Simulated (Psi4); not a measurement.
# AlGeNH4O (SMILES [NH2][GeH]1[O][AlH]1) at M06-L/6-31G(d) (spherical functions)

What is the energy change on altering one bond length of AlGeNH4O at M06-L/6-31G* (spherical functions)? The job is set up through a Python script.

Program for the calculation: Psi4 1.11.

### Step 1. The system as given

AlGeNH4O: 8 atoms, total charge 0, spin state singlet. As SMILES, `[NH2][GeH]1[O][AlH]1`. The shape is that of a PBE0-D4/def2-TZVP optimisation. This is one conformer, not always the lowest.

Bond lengths: N1–Ge2 1.822 Å, Ge2–O3 1.896 Å, Ge2–Al4 2.331 Å, O3–Al4 1.699 Å, N1–H5 1.009 Å, N1–H6 1.008 Å, Ge2–H7 1.543 Å, Al4–H8 1.577 Å. Some angles: N1–Ge2–O3 114.7°, N1–Ge2–Al4 126.9°, O3–Ge2–Al4 46.0°, Ge2–O3–Al4 80.7°, Ge2–Al4–O3 53.4°, N1–Ge2–H7 103.9°, O3–Ge2–H7 108.8°, Al4–Ge2–H7 128.4°, Ge2–N1–H5 116.8°, Ge2–N1–H6 117.5°.

### Step 2. Energy and forces at M06-L/6-31G(d) (spherical functions)

Contents of algeh4no.py:

```python
import psi4

psi4.set_memory(1600000000)
psi4.set_num_threads(1)
psi4.core.set_output_file('run.log', False)

mol = psi4.geometry("""
0 1
N     -1.000700     1.330400     0.514400
Ge     0.239100     0.000100     0.626900
O      1.177500    -0.346000    -0.983500
Al     0.431500    -1.856900    -0.769100
H     -0.662600     2.276400     0.611900
H     -1.682100     1.271200    -0.226100
H      1.237900     0.511900     1.685400
H      0.351700    -3.244100    -1.515600
symmetry c1
""")

psi4.set_options({
    'basis': '6-31G*',
    'puream': True,
    'e_convergence': 1e-09,
    'd_convergence': 1e-08,
    'scf_type': 'pk',
    'dft_radial_points': 99,
    'dft_spherical_points': 590,
})

result, w = psi4.gradient('m06-l', return_wfn=True)
psi4.oeprop(w, 'QUADRUPOLE', 'WIBERG_LOWDIN_INDICES', 'DIPOLE', title='M06-L')
print('gradient / Eh bohr^-1')
print(result.np.round(6))
print(f'energy = {w.energy():.10f} Eh')
```

Started as:

```sh
python algeh4no.py
```

run.log:

```text
[...]
  Running in c1 symmetry.
[...]
  Nuclear repulsion =  340.293350251446270
[...]
  Multiplicity = 1
[...]
  Nalpha       = 32
  Nbeta        = 32
[...]
    Number of basis functions: 86
[...]
   @RKS iter   1: -2449.65802368087861   -1.76230e+00   3.37256e-02 ADIIS/DIIS
[...]
   @RKS iter  14: -2451.45261029483345   -1.36424e-12   7.44237e-09 DIIS
[...]
    Orbital Energies [Eh]
    ---------------------
    Doubly Occupied:
       1A   -398.068618     2A    -55.765187     3A    -49.695317
       4A    -44.118750     5A    -44.117384     6A    -44.116984
       7A    -18.935261     8A    -14.160366     9A     -6.238603
      10A     -4.360963    11A     -4.357460    12A     -4.356367
      13A     -4.108161    14A     -2.618820    15A     -2.613927
      16A     -2.610545    17A     -1.129535    18A     -1.127457
      19A     -1.125709    20A     -1.124199    21A     -1.122806
      22A     -0.886536    23A     -0.805303    24A     -0.481254
      25A     -0.444271    26A     -0.375897    27A     -0.346732
      28A     -0.319419    29A     -0.298189    30A     -0.257782
      31A     -0.223936    32A     -0.189439
[...]
  @RKS Final Energy: -2451.45261029483345
   => Energetics <=
    Nuclear Repulsion Energy =            340.2933502514462702
    One-Electron Energy =               -4091.4721174082533253
    Two-Electron Energy =                1414.4766505868151398
    DFT Exchange-Correlation Energy =    -114.7504937248415757
    Empirical Dispersion Energy =           0.0000000000000000
    VV10 Nonlocal Energy =                  0.0000000000000000
    Total Energy =                      -2451.4526102948334483
[...]
  -Total Gradient:
     Atom            X                  Y                   Z
    ------   -----------------  -----------------  -----------------
       1        0.004506605085    -0.001717203138    -0.003978046942
       2        0.002746199810     0.004352488865    -0.005772086287
       3       -0.010858074076    -0.007432030656     0.011029317539
       4        0.005495092426     0.008324677732    -0.003056134715
       5       -0.001154025237    -0.002956292925     0.000592764742
       6        0.001423961960    -0.000204127902     0.002793957429
       7       -0.002081707938    -0.001543438485    -0.002525714966
       8       -0.000371313249     0.000816055926     0.001097430122
[...]
 Multipole Moments:
 ------------------------------------------------------------------------------------
     Multipole            Electronic (a.u.)      Nuclear  (a.u.)        Total (a.u.)
 ------------------------------------------------------------------------------------
 L = 1.  Multiply by 2.5417464519 to convert [e a0] to [Debye]
 Dipole X            :          1.2715245           -1.7206821           -0.4491577
 Dipole Y            :         -0.9766599            0.7239704           -0.2526895
 Dipole Z            :          3.7524004           -3.7933523           -0.0409518
 Magnitude           :                                                    0.5169832
 L = 2.  Multiply by 1.3450342976 to convert [e a0^2] to [Debye ang]
 Quadrupole XX       :       -116.4099253           85.0297186          -31.3802067
 Quadrupole XY       :         81.4684461          -82.9999160           -1.5314700
[...]
```

The script printed:

```text
gradient / Eh bohr^-1
[[ 0.004507 -0.001717 -0.003978]
 [ 0.002746  0.004352 -0.005772]
 [-0.010858 -0.007432  0.011029]
 [ 0.005495  0.008325 -0.003056]
 [-0.001154 -0.002956  0.000593]
 [ 0.001424 -0.000204  0.002794]
 [-0.002082 -0.001543 -0.002526]
 [-0.000371  0.000816  0.001097]]
energy = -2451.4526102948 Eh
```

Run time: 60 s. Hardware: 1 thread of Intel Xeon Platinum 8259CL at 2.50GHz (Skylake/Cascade Lake), shared host; peak memory 1 GiB.

### Step 3. The distorted shape: a single-point energy at M06-L/6-31G(d) (spherical functions)

Contents of algeh4no.xyz:

```xyz
8
AlGeH4NO
N     -1.169755     0.857386     0.465649
Ge     0.070045    -0.472914     0.578149
O      1.008445    -0.819014    -1.032251
Al     0.262445    -2.329914    -0.817851
H     -0.662600     2.276400     0.611900
H     -1.851155     0.798186    -0.274851
H      1.068845     0.038886     1.636649
H      0.182645    -3.717114    -1.564351
```

Contents of algeh4no.py:

```python
import psi4

psi4.set_memory(1600000000)
psi4.set_num_threads(1)
psi4.core.set_output_file('psi4.out', False)

with open('algeh4no.xyz') as f:
    atoms = ''.join(f.readlines()[2:])
m = psi4.geometry('0 1\n' + atoms + 'symmetry c1\nno_reorient\nno_com')

options = {'basis': '6-31G*', 'puream': True, 'e_convergence': 1e-09, 'd_convergence': 1e-08, 'scf_type': 'pk', 'dft_radial_points': 99, 'dft_spherical_points': 590}
psi4.set_options(options)

e, wfn = psi4.energy('m06-l', return_wfn=True)
print(f'm06-l energy: {e:.10f} Eh')
```

Started as:

```sh
python algeh4no.py
```

psi4.out:

```text
[...]
  Running in c1 symmetry.
[...]
  Nuclear repulsion =  337.797256993077610
[...]
  Multiplicity = 1
[...]
  Nalpha       = 32
  Nbeta        = 32
[...]
    Number of basis functions: 86
[...]
   @RKS iter   1: -2449.48288609882275   -1.75938e+00   3.39217e-02 DIIS/ADIIS
[...]
   @RKS iter  14: -2451.37053905101357   -1.90994e-11   9.32633e-09 DIIS
[...]
    Orbital Energies [Eh]
    ---------------------
    Doubly Occupied:
       1A   -398.069902     2A    -55.770334     3A    -49.696623
       4A    -44.120047     5A    -44.118625     6A    -44.118372
       7A    -18.938794     8A    -14.189976     9A     -6.239852
      10A     -4.362170    11A     -4.358771    12A     -4.357618
      13A     -4.113205    14A     -2.623817    15A     -2.619083
      16A     -2.615539    17A     -1.130818    18A     -1.128930
      19A     -1.126821    20A     -1.125320    21A     -1.124118
      22A     -0.889560    23A     -0.768411    24A     -0.478745
      25A     -0.390219    26A     -0.372354    27A     -0.336025
      28A     -0.317982    29A     -0.300629    30A     -0.260114
      31A     -0.217466    32A     -0.193097
[...]
  @RKS Final Energy: -2451.37053905101357
   => Energetics <=
    Nuclear Repulsion Energy =            337.7972569930776103
    One-Electron Energy =               -4086.4671941291271651
    Two-Electron Energy =                1411.8986638113069603
    DFT Exchange-Correlation Energy =    -114.5992657262711134
    Empirical Dispersion Energy =           0.0000000000000000
    VV10 Nonlocal Energy =                  0.0000000000000000
    Total Energy =                      -2451.3705390510135658
[...]
 Multipole Moments:
 ------------------------------------------------------------------------------------
     Multipole            Electronic (a.u.)      Nuclear  (a.u.)        Total (a.u.)
 ------------------------------------------------------------------------------------
 L = 1.  Multiply by 2.5417464519 to convert [e a0] to [Debye]
 Dipole X            :         -8.4532859            8.0695746           -0.3837112
 Dipole Y            :         87.5814804          -88.0162279           -0.4347475
 Dipole Z            :         -6.2712685            6.1975212           -0.0737473
 Magnitude           :                                                    0.5845326
[...]
```

The script printed:

```text
m06-l energy: -2451.3705390510 Eh
```

Wall time 47 s (1 thread of Intel Xeon Platinum 8259CL at 2.50GHz (Skylake/Cascade Lake), shared host); peak memory 1 GiB.

### Step 4. Summary of results

Level: M06-L/6-31G* (spherical functions).

| quantity | value |
| --- | --- |
| first shape: total energy | -2451.45261 Eh |
| first shape: dipole moment | 1.31 D |
| first shape: HOMO energy | -5.15 eV |
| first shape: LUMO energy | -1.46 eV |
| first shape: HOMO–LUMO gap | 3.69 eV |
| first shape: largest force on an atom | 0.883 eV/Å |
| distorted shape: total energy | -2451.37054 Eh |
| distorted shape: dipole moment | 1.49 D |
| distorted shape: HOMO energy | -5.25 eV |
| distorted shape: LUMO energy | -2.00 eV |
| distorted shape: HOMO–LUMO gap | 3.26 eV |
| energy change with the N1–H5 bond stretched from 1.009 to 1.514 Å | 2.233 eV |

**Reading.** With the N1–H5 bond stretched from 1.009 to 1.514 Å the energy rises by 2.23 eV (215 kJ/mol). The first shape isn't relaxed at this level, so the change isn't measured from a minimum. The largest force (first shape) is 0.88 eV/Å: the shape isn't a stationary point for this species at this level.
